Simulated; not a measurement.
# Be4TeAs: one candidate of a structure search, part 3 of 4

Where does this trial cell of Be4TeAs go when cell and atoms are let free, and does the end survive a random kick?

DFT PBE, scalar-relativistic, plane waves, PAW. Earlier steps stand in the parts before.

### 7 Random kick, then relaxation

Atoms are moved at random (σ = 0.1 Å a coordinate) and the cell is strained at random (σ = 1.5 % a component).

input.yaml reads:

```yaml
crystal:
  lattice:
    - [4.9559353925, -0.056241666, -0.0267618377]
    - [-0.056241666, 5.1112851246, -0.0505016095]
    - [-0.0535236754, -0.1010032191, 10.4747195198]
  atoms:
    - { symbol: Be, position: [0.2664931626, 0.2495030394, 0.1350477861] }
    - { symbol: Be, position: [0.2488206413, 0.2830885928, 0.6453650823] }
    - { symbol: Be, position: [0.7429114521, 0.7152521939, 0.1278805951] }
    - { symbol: Be, position: [0.7335233604, 0.7141811126, 0.6418308957] }
    - { symbol: Be, position: [0.7108824337, 0.2653636584, 0.3643785507] }
    - { symbol: Be, position: [0.7221010824, 0.2484991066, 0.8735694484] }
    - { symbol: Be, position: [0.2873886241, 0.7448694515, 0.3686158701] }
    - { symbol: Be, position: [0.2647627546, 0.7378097781, 0.8692108069] }
    - { symbol: Te, position: [-0.0051359213, 1.0109615733, 0.488316873] }
    - { symbol: Te, position: [0.0203552778, 0.0144257579, 0.0072476364] }
    - { symbol: As, position: [0.4929142917, 0.5176687081, 0.2369233901] }
    - { symbol: As, position: [0.5149828406, 0.4983770273, 0.7416130651] }
basis:
  ecutwfc: 420
kpoints:
  mp_grid: { grid: [4, 4, 2] }
hamiltonian:
  xc: pbe
scf:
  occupations: { method: gaussian, width: 0.2 }
  lower_state_search: "off"
output:
  forces: true
  stress: true
  eigenvalues: true
relax:
  adjacent_minimum: "off"
  f_tol: 0.025
  max_steps: 60
  cell: { stress_tol: 0.25 }
```

Run with:

```bash
> dft run input.yaml --threads 1 --pin off --max-ram 2048MiB --backend cpu --events-out ev --progress --plain --runs-dir out
```

Output:

```text
Warning: RAYON_NUM_THREADS=1 ignored (pool sized by the plan → 1); use --threads N
Engine: dft, x86_64-unknown-linux-gnu
Pseudopotentials: kind: paw
Pseudopotential: Be, paw, valence charge 2, recommended cutoff 420 eV (normal), Be.paw
Pseudopotential: Te, paw, valence charge 16, recommended cutoff 420 eV (normal), Te.paw
Pseudopotential: As, paw, valence charge 15, recommended cutoff 420 eV (normal), As.paw
Functional definition: PBE
  parameter kappa = 0.804
  parameter beta = 0.06672455060314922
  exchange = pbe_x(kappa = kappa, mu = beta*pi^2/3)
  correlation = pbe_c(beta = beta)
Crystal: 12 atoms, lattice volume = 265.271 Å³
Basis set: ecut = 420 eV, 5205 PW (Γ), exchange–correlation on 72×72×144 points (8 copies of the dense FFT grid, shifted against one another)
Bands: 51, of which v1, the nominal top of the filled ones, is band 39 counted from 1 (38 counted from 0)
Symmetry: 1 space group operations
Space group: P1 (ITA 1), of the structure as read, at distance tolerance 6.4e-5 Å
k-points: 20 of 32 (time reversal used)
Non-local potential: Be, projectors of the file, l = 0: 2, l = 1: 2, l = 2: 1
Non-local potential: Te, projectors of the file, l = 0: 2, l = 1: 2, l = 2: 2, l = 3: 2
Non-local potential: As, projectors of the file, l = 0: 2, l = 1: 2, l = 2: 3, l = 3: 1
PAW form: soft (Blöchl's): semilocal exchange-correlation on the pseudo side does not see the compensation charge
PAW one-centre angular grid: Be, 110 points (default); XC on 64 Gauss nodes
PAW one-centre angular grid: Te, 590 points (default); XC on 64 Gauss nodes
PAW one-centre angular grid: As, 590 points (default); XC on 64 Gauss nodes
Initial density: superposition of atomic densities (neutral atoms: chi_scale 0, normalization atom), corrected by the library's trained network
Initial wavefunctions: pseudopotential atomic-orbital guess
Functional: x = pbe(κ = 0.804, μ = 0.2195149727645171), c = pbe(β = 0.06672455060314922)
SCF iter   1: F=—  HF=-24401.966328 eV  |F-HF|=—  |Δ(HF+E_count)|=         —  Δρ=3.26e-3  dr2=2.19e-1  ethr=1.77e-3  ⟨swp⟩=9.6  Hψ=4889  notcnv=0
preconditioner: auto → Kerker (q_TF=auto, 2.225 Å⁻¹)  [metal: Δε(μ)=0.008 eV  Ē_g=7.415 eV  σ=0.200 eV  W_gap=0.02  n_scr=54 (ndim 8)  ℏωp=14.1 eV  f_vac=0.000  D(μ)=9.39/eV (n_scr^D=66)]
SCF iter   2: F=—  HF=-24401.958645 eV  |F-HF|=—  |Δ(HF+E_count)|=   7.68e-3  Δρ=2.02e-3  dr2=7.59e-2  ethr=2.80e-4  ⟨swp⟩=1.0  Hψ=1180  notcnv=0
SCF iter   3: F=—  HF=-24401.956523 eV  |F-HF|=—  |Δ(HF+E_count)|=   2.12e-3  Δρ=6.14e-4  dr2=2.23e-3  ethr=9.73e-5  ⟨swp⟩=2.0  Hψ=1026  notcnv=0
SCF iter   4: F=—  HF=-24401.955884 eV  |F-HF|=—  |Δ(HF+E_count)|=   6.39e-4  Δρ=3.20e-4  dr2=6.16e-4  ethr=2.86e-6  ⟨swp⟩=2.0  Hψ=1736  notcnv=0
SCF iter   5: F=—  HF=-24401.955884 eV  |F-HF|=—  |Δ(HF+E_count)|=   1.49e-7  Δρ=1.15e-4  dr2=7.72e-5  ethr=7.90e-7  ⟨swp⟩=2.0  Hψ=1556  notcnv=0
SCF iter   6: F=—  HF=-24401.955948 eV  |F-HF|=—  |Δ(HF+E_count)|=   6.36e-5  Δρ=4.96e-5  dr2=1.15e-5  ethr=9.90e-8  ⟨swp⟩=2.0  Hψ=1811  notcnv=0
SCF iter   7: F=—  HF=-24401.955950 eV  |F-HF|=—  |Δ(HF+E_count)|=   2.42e-6  Δρ=1.93e-5  dr2=1.61e-6  ethr=1.48e-8  ⟨swp⟩=2.0  Hψ=1560  notcnv=0
SCF iter   8: F=—  HF=-24401.955951 eV  |F-HF|=—  |Δ(HF+E_count)|=   8.56e-7  Δρ=4.36e-6  dr2=1.54e-7  ethr=2.06e-9  ⟨swp⟩=2.0  Hψ=1340  notcnv=0
SCF iter   9: F=-24401.955951 eV  HF=-24401.955951 eV  |F-HF|=1.76e-8  |Δ(HF+E_count)|=   3.91e-8  Δρ=1.34e-6  dr2=9.99e-9  ethr=1.28e-10  ⟨swp⟩=11.5  Hψ=4361  notcnv=0
SCF 1 converged in 9 iterations: F = -24401.955951 eV  dr2 = 9.99e-9
relax step   1: F+E_penalty+E_count = -24401.95595092 eV  Δ(F+E_penalty+E_count) = +0.000e0 eV  max|allowed force component| = 3.463e0 eV/Å  Δτ_max = 0.0000 Å  P = +1.580 GPa  Ω = 265.271 Å³  (9 SCF iters, dr2 threshold 1.00e-7 eV, accepted)
[... from here on, the SCF cycles and remarks between the steps are left out ...]
relax step   2: F+E_penalty+E_count = -24403.10064991 eV  Δ(F+E_penalty+E_count) = -1.145e0 eV  max|allowed force component| = 1.170e0 eV/Å  Δτ_max = 0.1947 Å  P = +1.846 GPa  Ω = 253.017 Å³  energy of the carried Pulay correction = +1.453e-3 eV  (8 SCF iters, dr2 threshold 1.20e-6 eV, accepted)
relax step   3: F+E_penalty+E_count = -24403.93816604 eV  Δ(F+E_penalty+E_count) = -8.375e-1 eV  max|allowed force component| = 1.080e0 eV/Å  Δτ_max = 0.1953 Å  P = +1.091 GPa  Ω = 252.677 Å³  energy of the carried Pulay correction = +1.494e-3 eV  (8 SCF iters, dr2 threshold 1.20e-6 eV, accepted)
relax step   4: F+E_penalty+E_count = -24404.97111139 eV  Δ(F+E_penalty+E_count) = -1.033e0 eV  max|allowed force component| = 1.123e0 eV/Å  Δτ_max = 0.1951 Å  P = +0.629 GPa  Ω = 250.550 Å³  energy of the carried Pulay correction = +1.754e-3 eV  (7 SCF iters, dr2 threshold 1.20e-6 eV, accepted)
relax step   5: F+E_penalty+E_count = -24405.93218623 eV  Δ(F+E_penalty+E_count) = -9.611e-1 eV  max|allowed force component| = 8.700e-1 eV/Å  Δτ_max = 0.1951 Å  P = +0.724 GPa  Ω = 246.026 Å³  energy of the carried Pulay correction = +2.314e-3 eV  (8 SCF iters, dr2 threshold 1.20e-6 eV, accepted)
relax step   6: F+E_penalty+E_count = -24406.87602918 eV  Δ(F+E_penalty+E_count) = -9.438e-1 eV  max|allowed force component| = 6.928e-1 eV/Å  Δτ_max = 0.1950 Å  P = -0.000 GPa  Ω = 244.489 Å³  energy of the carried Pulay correction = +2.506e-3 eV  (8 SCF iters, dr2 threshold 1.20e-6 eV, accepted)
relax step   7: F+E_penalty+E_count = -24407.47870660 eV  Δ(F+E_penalty+E_count) = -6.027e-1 eV  max|allowed force component| = 5.972e-1 eV/Å  Δτ_max = 0.2000 Å  P = -0.149 GPa  Ω = 241.866 Å³  energy of the carried Pulay correction = +2.837e-3 eV  (7 SCF iters, dr2 threshold 1.20e-6 eV, accepted)
relax step   8: F+E_penalty+E_count = -24408.14807218 eV  Δ(F+E_penalty+E_count) = -6.694e-1 eV  max|allowed force component| = 1.290e0 eV/Å  Δτ_max = 0.1953 Å  P = -0.205 GPa  Ω = 237.276 Å³  energy of the carried Pulay correction = +3.424e-3 eV  (7 SCF iters, dr2 threshold 1.20e-6 eV, accepted)
relax step   9: F+E_penalty+E_count = -24408.96333998 eV  Δ(F+E_penalty+E_count) = -8.153e-1 eV  max|allowed force component| = 9.210e-1 eV/Å  Δτ_max = 0.1955 Å  P = -0.756 GPa  Ω = 234.022 Å³  energy of the carried Pulay correction = +3.847e-3 eV  (7 SCF iters, dr2 threshold 1.20e-6 eV, accepted)
relax step  10: F+E_penalty+E_count = -24409.43616391 eV  Δ(F+E_penalty+E_count) = -4.728e-1 eV  max|allowed force component| = 6.821e-1 eV/Å  Δτ_max = 0.2000 Å  P = -0.612 GPa  Ω = 229.509 Å³  energy of the carried Pulay correction = +4.443e-3 eV  (7 SCF iters, dr2 threshold 1.20e-6 eV, accepted)
relax step  11: F+E_penalty+E_count = -24409.88019700 eV  Δ(F+E_penalty+E_count) = -4.440e-1 eV  max|allowed force component| = 3.110e-1 eV/Å  Δτ_max = 0.1904 Å  P = +0.072 GPa  Ω = 224.641 Å³  energy of the carried Pulay correction = +5.098e-3 eV  (7 SCF iters, dr2 threshold 1.20e-6 eV, accepted)
relax step  12: F+E_penalty+E_count = -24410.22525321 eV  Δ(F+E_penalty+E_count) = -3.451e-1 eV  max|allowed force component| = 4.380e-1 eV/Å  Δτ_max = 0.2000 Å  P = +0.256 GPa  Ω = 220.775 Å³  energy of the carried Pulay correction = +5.628e-3 eV  (7 SCF iters, dr2 threshold 1.20e-6 eV, accepted)
relax step  13: F+E_penalty+E_count = -24410.54441112 eV  Δ(F+E_penalty+E_count) = -3.192e-1 eV  max|allowed force component| = 4.392e-1 eV/Å  Δτ_max = 0.1955 Å  P = +0.188 GPa  Ω = 217.857 Å³  energy of the carried Pulay correction = +6.033e-3 eV  (7 SCF iters, dr2 threshold 1.20e-6 eV, accepted)
relax step  14: F+E_penalty+E_count = -24410.81596284 eV  Δ(F+E_penalty+E_count) = -2.716e-1 eV  max|allowed force component| = 3.556e-1 eV/Å  Δτ_max = 0.1954 Å  P = +0.241 GPa  Ω = 214.785 Å³  energy of the carried Pulay correction = +6.465e-3 eV  (6 SCF iters, dr2 threshold 1.20e-6 eV, accepted)
relax step  15: F+E_penalty+E_count = -24410.98919438 eV  Δ(F+E_penalty+E_count) = -1.732e-1 eV  max|allowed force component| = 5.392e-1 eV/Å  Δτ_max = 0.1937 Å  P = +0.402 GPa  Ω = 211.845 Å³  energy of the carried Pulay correction = +6.884e-3 eV  (7 SCF iters, dr2 threshold 1.20e-6 eV, accepted)
relax step  16: F+E_penalty+E_count = -24411.08877172 eV  Δ(F+E_penalty+E_count) = -9.958e-2 eV  max|allowed force component| = 2.951e-1 eV/Å  Δτ_max = 0.2000 Å  P = -0.079 GPa  Ω = 212.280 Å³  energy of the carried Pulay correction = +6.822e-3 eV  (7 SCF iters, dr2 threshold 1.20e-6 eV, accepted)
relax step  17: F+E_penalty+E_count = -24411.15664542 eV  Δ(F+E_penalty+E_count) = -6.787e-2 eV  max|allowed force component| = 3.622e-1 eV/Å  Δτ_max = 0.1924 Å  P = -0.186 GPa  Ω = 211.585 Å³  energy of the carried Pulay correction = +6.922e-3 eV  (7 SCF iters, dr2 threshold 1.20e-6 eV, accepted)
relax step  18: F+E_penalty+E_count = -24411.29180945 eV  Δ(F+E_penalty+E_count) = -1.352e-1 eV  max|allowed force component| = 3.172e-1 eV/Å  Δτ_max = 0.1909 Å  P = -0.411 GPa  Ω = 212.684 Å³  energy of the carried Pulay correction = +6.764e-3 eV  (6 SCF iters, dr2 threshold 1.20e-6 eV, accepted)
relax step  19: F+E_penalty+E_count = -24411.38503194 eV  Δ(F+E_penalty+E_count) = -9.322e-2 eV  max|allowed force component| = 3.102e-1 eV/Å  Δτ_max = 0.1953 Å  P = +0.327 GPa  Ω = 211.789 Å³  energy of the carried Pulay correction = +6.892e-3 eV  (6 SCF iters, dr2 threshold 1.20e-6 eV, accepted)
relax step  20: F+E_penalty+E_count = -24411.34149214 eV  Δ(F+E_penalty+E_count) = +4.354e-2 eV  max|allowed force component| = 4.866e-1 eV/Å  Δτ_max = 0.1948 Å  P = -0.132 GPa  Ω = 212.939 Å³  energy of the carried Pulay correction = +6.728e-3 eV  (7 SCF iters, dr2 threshold 1.20e-6 eV, rejected (line search))
relax step  21: F+E_penalty+E_count = -24411.42284651 eV  Δ(F+E_penalty+E_count) = -3.781e-2 eV  max|allowed force component| = 1.325e-1 eV/Å  Δτ_max = 0.0974 Å  P = +0.224 GPa  Ω = 211.740 Å³  energy of the carried Pulay correction = +6.899e-3 eV  (9 SCF iters, accepted)
relax step  22: F+E_penalty+E_count = -24411.42736670 eV  Δ(F+E_penalty+E_count) = -4.520e-3 eV  max|allowed force component| = 8.450e-2 eV/Å  Δτ_max = 0.1000 Å  P = +0.034 GPa  Ω = 211.602 Å³  energy of the carried Pulay correction = +6.919e-3 eV  (6 SCF iters, dr2 threshold 1.10e-6 eV, accepted)
relax step  23: F+E_penalty+E_count = -24411.43134674 eV  Δ(F+E_penalty+E_count) = -3.980e-3 eV  max|allowed force component| = 4.040e-2 eV/Å  Δτ_max = 0.0407 Å  P = +0.054 GPa  Ω = 211.502 Å³  energy of the carried Pulay correction = +6.934e-3 eV  (5 SCF iters, dr2 threshold 4.46e-7 eV, accepted)
relax step  24: F+E_penalty+E_count = -24411.43157799 eV  Δ(F+E_penalty+E_count) = -2.313e-4 eV  max|allowed force component| = 2.201e-2 eV/Å  Δτ_max = 0.0192 Å  P = -0.015 GPa  Ω = 211.710 Å³  energy of the carried Pulay correction = +6.904e-3 eV  (5 SCF iters, dr2 threshold 1.02e-7 eV, accepted)
relax step  25: F+E_penalty+E_count = -24411.43757231 eV  Δ(F+E_penalty+E_count) = -5.994e-3 eV  max|allowed force component| = 2.192e-2 eV/Å  Δτ_max = 0.0000 Å  P = +0.032 GPa  Ω = 211.710 Å³  stress off target by 1.31e-1 GPa  SCF on the basis re-selected at this cell (its energy is not comparable with the rows above)  (5 SCF iters)
basis re-selected at this cell: Δ(F+E_penalty+E_count) = -5.994e-3 eV, ΔP = +0.047 GPa vs the last step (what re-selecting the basis moved, of the pressure what is left beyond the Pulay correction that the steps carried, after the strain that the cell walked since its last selection, with what the two solves' SCF thresholds leave and, on support functions, any second-order correction that the steps lacked; it is no measure of the basis error at this ecutwfc). The dense FFT grid was sized anew with the basis: this SCF ran on 40×36×54 points, the steps before it on 36×36×72, so part of this shift can come from that change (see relax.cell in the input reference). This SCF's stress stands 1.31e-1 GPa from its target on what of the cell is left free (relax.cell.stress_tol is 2.50e-1 GPa) and its largest allowed force component is 2.19e-2 eV/Å (relax.f_tol is 2.50e-2 eV/Å): within both
SCF converged after 5 iterations
Free energy (F): -24411.437572 eV
Harris-Foulkes:  -24411.437572 eV  (|F-HF|=6.48e-10)
Internal energy: -24411.403663 eV  (E = F + TS)
E sigma→0 (E₀):  -24411.420618 eV
Entropy (-TS):   -0.033909 eV (-2.826 meV/atom)
Fermi energy:    6.751466 eV
--- Per-component energies (eV) ---
  E_band       = -1113.324896
  E_kinetic    = 718.704448
  E_local      = -7471.575330  (includes V_loc(G=0)·N_el)
  E_nonlocal   = -1922.727594
  E_hartree    = 4198.321096
  E_xc         = -557.688668
  E_vxc        = -523.624075  (∫ρ·V_xc dr)
  E_paw        = -13473.532990  (= ΣΔE_a)
  E_vpaw       = -310.744258  (= ΣTr[D̂ρ^β])
  E_aug_tail   = -0.000337  (compensation charges beyond the density's cutoff)
  E_ewald      = -5902.904288
  E_smearing   = -0.033909  (= −TS)
  E_closure    = 0.000000  (closes the sum)
  Σ components = -24411.437572   (vs F -24411.437572, Δ=0.00e0)
--- Forces (eV/Å), atoms counted from 1 ---
  atom   1  Be     0.01026786     0.00890812     0.00034782
  atom   2  Be     0.00548623    -0.00610252     0.00250733
  atom   3  Be     0.00618525    -0.00161990    -0.00053037
  atom   4  Be    -0.00734994    -0.01223840    -0.00172731
  atom   5  Be    -0.00445565     0.00568748    -0.01567959
  atom   6  Be    -0.00390062     0.00403134     0.00605739
  atom   7  Be     0.00332265    -0.00636451     0.00215908
  atom   8  Be    -0.00039765    -0.00534023     0.02191710
  atom   9  Te    -0.00826154     0.01167537    -0.01362913
  atom  10  Te     0.01334247     0.00031463    -0.01209409
  atom  11  As    -0.00897257    -0.01060060     0.01573624
  atom  12  As    -0.00527427     0.01165944    -0.00504451
  max |Σ_I F_I| component: 2.00e-5 eV/Å
--- Stress (GPa, compression-positive) ---
        0.113380      -0.009253       0.048676
       -0.009253       0.002534      -0.019352
        0.048675      -0.019352      -0.018741
  P = ⅓ Tr σ = 0.0324 GPa (0.324 kbar)
--- Band table (eV; the first three rows and the last of 20) ---
  k-point 0: bands = ["-30.4362", "-30.4310", "-30.4116", "-30.3492", "-30.3479", "-30.3111", "-30.3070", "-30.2994", "-30.2852", "-30.2806", "-28.4265", "-28.4228", "-28.3975", "-28.3597", "-28.3580", "-28.3451", "-28.3389", "-28.3134", "-28.2900", "-28.2839", "-6.0441", "-4.7755", "-4.3572", "-4.2070", "0.7096", "1.1644", "1.4683", "1.6273", "2.0446", "2.8786", "3.2004", "3.2519", "3.6384", "4.1600", "4.3823", "4.9429", "5.2622", "5.4192", "5.6184", "6.8553", "7.9210", "8.0304", "8.5041", "8.8998", "9.2803", "9.7995", "10.4271", "10.5888", "11.1918", "11.5510", "11.7694"]
[... 3 lines left out ...]
--- Relaxed structure (24 steps of the walk, 23 accepted, 1 SCFs on fresh bases) ---
  F+E_penalty+E_count = -24411.43757231 eV   max|allowed force component| = 2.192e-2 eV/Å   (the final SCF, on the basis selected at the relaxed cell)
  cell:  # Å, volume = 211.7099 Å³
    - [5.553454292187648, -0.31216477216878685, 0.011556631584683612]
    - [-0.3305585555669525, 5.063689862701195, -0.5431201183985549]
    - [-0.0005937865879697274, -1.1337776095295153, 7.678169919864159]
  atoms:
    - { symbol: Be, position: [0.34710448989512915, 0.0652405761101229, 0.12017428616577586] }
    - { symbol: Be, position: [0.2090585711791094, 0.4513724907500943, 0.6494809839640482] }
    - { symbol: Be, position: [0.5684047002815136, 0.7325947076071209, 0.05072539942391324] }
    - { symbol: Be, position: [0.9408526859842693, 0.7390305675781017, 0.7328679694400084] }
    - { symbol: Be, position: [0.6781887583759132, 0.09440320302819402, 0.29224994754647543] }
    - { symbol: Be, position: [0.5701553183158823, 0.26565576431025645, 0.9642279005257156] }
    - { symbol: Be, position: [0.30645157779840293, 0.8012689452718357, 0.29914181639789966] }
    - { symbol: Be, position: [0.327671395508841, 0.8162374268461232, 0.8482582416137645] }
    - { symbol: Te, position: [-0.007518756078614477, 1.0116528840323793, 0.4991763863677362] }
    - { symbol: Te, position: [-0.0578506616964837, 0.06720996741490019, 0.026741956147952464] }
    - { symbol: As, position: [0.5359625791313276, 0.4780126760889307, 0.26562119964356407] }
    - { symbol: As, position: [0.5815193413047083, 0.4773207908619403, 0.751333912663146] }
```

It took 4.7 min on 1 thread of Intel Xeon 6975P-C (Granite Rapids), shared host; peak memory 0.69 GiB.

The steps of the relaxation:

```
step  E - E(step 1) (eV/cell)  largest force component (eV/Å)  pressure (GPa)  volume (Å³)
   1                   0.0000                          3.4635            1.58       265.27
   2                  -1.1447                          1.1696            1.85       253.02
   3                  -1.9822                          1.0805            1.09       252.68
   4                  -3.0152                          1.1234            0.63       250.55
   5                  -3.9762                          0.8700            0.72       246.03
   6                  -4.9201                          0.6928            0.00       244.49
   7                  -5.5228                          0.5972           -0.15       241.87
   8                  -6.1921                          1.2900           -0.21       237.28
   9                  -7.0074                          0.9210           -0.76       234.02
  10                  -7.4802                          0.6821           -0.61       229.51
  11                  -7.9242                          0.3110            0.07       224.64
  12                  -8.2693                          0.4380            0.26       220.78
  13                  -8.5885                          0.4392            0.19       217.86
  14                  -8.8600                          0.3556            0.24       214.79
  15                  -9.0332                          0.5392            0.40       211.85
  16                  -9.1328                          0.2951           -0.08       212.28
  17                  -9.2007                          0.3622           -0.19       211.58
  18                  -9.3359                          0.3172           -0.41       212.68
  19                  -9.4291                          0.3102            0.33       211.79
  20                  -9.3855                          0.4866           -0.13       212.94
  21                  -9.4669                          0.1325            0.22       211.74
  22                  -9.4714                          0.0845            0.03       211.60
  23                  -9.4754                          0.0404            0.05       211.50
  24                  -9.4756                          0.0220           -0.01       211.71
  25                  -9.4816                          0.0219            0.03       211.71
```

Step 1 is the start. Step 25 repeats the geometry before it on a plane-wave basis chosen anew for that cell, so its energy need not be comparable with the rows above. Step 20 was tried and not accepted.

|  | before | after | change |
| --- | --- | --- | --- |
| a (Å) | 4.956 | 5.562 | +12.2 % |
| b (Å) | 5.112 | 5.103 | -0.2 % |
| c (Å) | 10.475 | 7.761 | -25.9 % |
| α (°) | 91.12 | 104.49 | +14.7 % |
| β (°) | 90.60 | 89.42 | -1.3 % |
| γ (°) | 91.28 | 96.93 | +6.2 % |
| volume (Å³/atom) | 22.11 | 17.64 | -20.2 % |
| shortest distance (Å) | 1.870 | 2.082 | +11.3 % |
| space group (0.01 Å) | P1 | P1 | same |

Change from the reference: -716.4 meV/atom, -20.3 % in volume. At a tolerance of 0.1 Å, which suits this loose relaxation, its space group is P1. The end is relaxed again on a finer mesh, to see whether the gain is real. In a metal a coarse mesh leaves noise of tens of meV/atom between unlike cells.

[end of part 3 of 4]
